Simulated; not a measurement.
# CH5BrOSSi: the cost of one run

Program: an electronic-structure code through its Python package. Level of theory: Hartree-Fock/6-31G*. These are calculated values, not measurements.

**1. The system**

Bond lengths: C1–O2 1.422 Å, O2–Si3 1.659 Å, Si3–S4 2.198 Å, Si3–Br5 2.181 Å, C1–H6 1.044 Å, C1–H7 1.067 Å, C1–H8 1.132 Å, Si3–H9 1.541 Å, S4–H10 1.308 Å. Angles: C1–O2–Si3 120.5°, O2–C1–H6 113.4°, O2–C1–H7 107.7°, O2–C1–H8 106.4°, H6–C1–H7 112.7°, H6–C1–H8 108.3°, H7–C1–H8 108.0°, O2–Si3–S4 110.1°, O2–Si3–Br5 112.0°, O2–Si3–H9 108.1°, S4–Si3–Br5 110.1°, S4–Si3–H9 106.2°, Br5–Si3–H9 110.2°, Si3–S4–H10 93.8°.

The script holds or builds the structure itself.

**2. The script**

ch5brossi.py

```python
# -*- coding: utf-8 -*-
"""Vertical ionisation energy of CH5BrOSSi."""

import dft as az

config = {
    "basis": "6-31G*",
    "xc": "HF",
}


def energy(molecule, charge=0, unpaired=0):
    calc = molecule.calculation().basis(gaussian=config["basis"]).functional(config["xc"])
    if charge:
        calc = calc.charge(charge)
    if unpaired:
        calc = calc.spin("collinear", total=unpaired)
    report = calc.run(threads=1).report
    if report["published_state_doubts"]:
        print("  doubts:", report["published_state_doubts"])
    return report["free_energy_ev"]


def main():
    geometry_ang = [
        ("C", [-0.7973, -1.405, 0.5259]),
        ("O", [-0.1893, -0.2609, 1.1131]),
        ("Si", [0.3601, 0.9824, 0.1614]),
        ("S", [1.8647, 0.2378, -1.258]),
        ("Br", [-1.2611, 1.9661, -0.9151]),
        ("H", [-0.1744, -1.9074, -0.144]),
        ("H", [-1.1415, -2.0326, 1.3174]),
        ("H", [-1.7014, -1.0304, -0.0425]),
        ("H", [1.0882, 1.994, 1.0678]),
        ("H", [2.0352, 1.4049, -1.8229]),
    ]
    geometry = az.Crystal.molecule()
    for symbol, xyz in geometry_ang:
        geometry = geometry.atom(symbol, xyz)

    # delta-SCF style differences, no relaxation
    parent = energy(geometry, 0, 0)
    cation = energy(geometry, 1, 1)
    print(f"E(N)   = {parent:.5f} eV")
    print(f"E(N-1) = {cation:.5f} eV  (1 unpaired)")
    print(f"vertical ionisation energy {cation - parent:.3f} eV")


if __name__ == "__main__":
    main()
```

**3. The calls as engine input**

The engine receives this input (first run):

```yaml
crystal:
  periodic: [false, false, false]
  atoms:
    - { symbol: C, position_ang: [-0.7973, -1.405, 0.5259] }
    - { symbol: O, position_ang: [-0.1893, -0.2609, 1.1131] }
    - { symbol: Si, position_ang: [0.3601, 0.9824, 0.1614] }
    - { symbol: S, position_ang: [1.8647, 0.2378, -1.258] }
    - { symbol: Br, position_ang: [-1.2611, 1.9661, -0.9151] }
    - { symbol: H, position_ang: [-0.1744, -1.9074, -0.144] }
    - { symbol: H, position_ang: [-1.1415, -2.0326, 1.3174] }
    - { symbol: H, position_ang: [-1.7014, -1.0304, -0.0425] }
    - { symbol: H, position_ang: [1.0882, 1.994, 1.0678] }
    - { symbol: H, position_ang: [2.0352, 1.4049, -1.8229] }
basis:
  gaussian:
    orbitals: "6-31G*"
hamiltonian:
  xc: hf
```

**4. Launch**

The run is started by

```sh
$ python ch5brossi.py
```

Q: Estimate wall time and peak memory on 1 thread of Arm Neoverse V2, shared host.

About 13 s, with a peak of 0.56 GiB.
